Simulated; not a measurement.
# SrMn2As2: the cost of one run

Computed with an electronic-structure code (DFT PBE, scalar-relativistic, plane waves, PAW, unless a step's input says otherwise).

These runs use a low cutoff (300 eV) and a coarse mesh on purpose, to show what cheap settings give: their numbers aren't properties of the material.

## 1. Starting point

Symmetry: P-3m1, No. 164, trigonal system. The conventional cell has a = 4.228 Å, b = 4.228 Å, c = 7.309 Å, α = 90.00°, β = 90.00°, γ = 120.00°. Sr (site symmetry -3m) has 6 As at 3.16 Å as nearest neighbours. Mn (site symmetry 3m) is surrounded by 4 As at 2.44 to 2.58 Å. Around As (site symmetry 3m) lie 4 Mn at 2.44 to 2.58 Å and 3 Sr at 3.16 Å.

Structure file:

```
Sr Mn As
1.0
     4.22837    0.00000    0.00000
    -2.11419    3.66188    0.00000
     0.00000    0.00000   14.61740
Sr Mn As
2 4 4
Cartesian
  0.0000 0.0000 0.0000
  0.0000 0.0000 7.3087
  2.1142 1.2206 2.8536
  0.0000 2.4413 4.4551
  2.1142 1.2206 10.1623
  0.0000 2.4413 11.7638
  2.1142 1.2206 5.2983
  0.0000 2.4413 2.0104
  2.1142 1.2206 12.6070
  0.0000 2.4413 9.3191
```

The moments start at Mn 3.95, -3.95 μB.

## 2. A single point with the electronic structure

Contents of input.yaml:

```yaml
crystal:
  lattice:
    - [4.2283709364, 0.0, 0.0]
    - [-2.1141854682, 3.6618766476, 0.0]
    - [0.0, 0.0, 14.6173974555]
  atoms:
    - { symbol: Sr, position: [0.0, 0.0, 0.0] }
    - { symbol: Mn, position: [0.6666666667, 0.3333333333, 0.1952175972], spin: 3.95 }
    - { symbol: Mn, position: [0.3333333333, 0.6666666667, 0.3047823841], spin: -3.95 }
    - { symbol: As, position: [0.6666666667, 0.3333333333, 0.3624666762] }
    - { symbol: As, position: [0.3333333333, 0.6666666667, 0.1375333071] }
    - { symbol: Sr, position: [0.0, 0.0, 0.5] }
    - { symbol: Mn, position: [0.6666666667, 0.3333333333, 0.6952176159], spin: -3.95 }
    - { symbol: Mn, position: [0.3333333333, 0.6666666667, 0.8047824028], spin: 3.95 }
    - { symbol: As, position: [0.6666666667, 0.3333333333, 0.8624666929] }
    - { symbol: As, position: [0.3333333333, 0.6666666667, 0.6375333238] }
basis:
  ecutwfc: 300
  ecutrho_ratio: 4
kpoints:
  mp_grid: { grid: [6, 6, 2] }
  band_path:
    path:
      - [[0.0, 0.0, 0.0], [0.5, 0.0, 0.0], [0.33333333, 0.33333333, 0.0], [0.0, 0.0, 0.0], [0.0, 0.0, 1.0], [0.5, 0.0, 1.0], [0.33333333, 0.33333333, 1.0], [0.0, 0.0, 1.0]]
      - [[0.5, 0.0, 1.0], [0.5, 0.0, 0.0]]
      - [[0.33333333, 0.33333333, 1.0], [0.33333333, 0.33333333, 0.0]]
    npoints: 10
hamiltonian:
  xc: pbe
scf:
  occupations: { method: gaussian, width: 0.05 }
  lower_state_search: "off"
  n_extra_bands: 48
output:
  forces: true
  stress: true
  eigenvalues: true
  populations: true
  dos: { projected: true, de: 0.02, nscf_kmesh: { grid: [9, 9, 3] } }
  bader: false
magnetization:
  spin_polarized: true
checkpoint:
  read: start.run
  write: ck
  compress: false
  write_wavefunctions: false
  write_every: 100000
```

The run starts from a saved state of the same cell, the folder start.run.

The run is started by

```bash
> dft run input.yaml --threads 1 --pin off --max-ram 2560MiB --backend cpu --events-out ev --progress --plain --runs-dir out
```

**Question.** How long does this run take on 1 thread of AMD EPYC 9R45 (Zen 5), shared host, and how much memory does it need?

About 53 s, with a peak of 1.6 GiB.
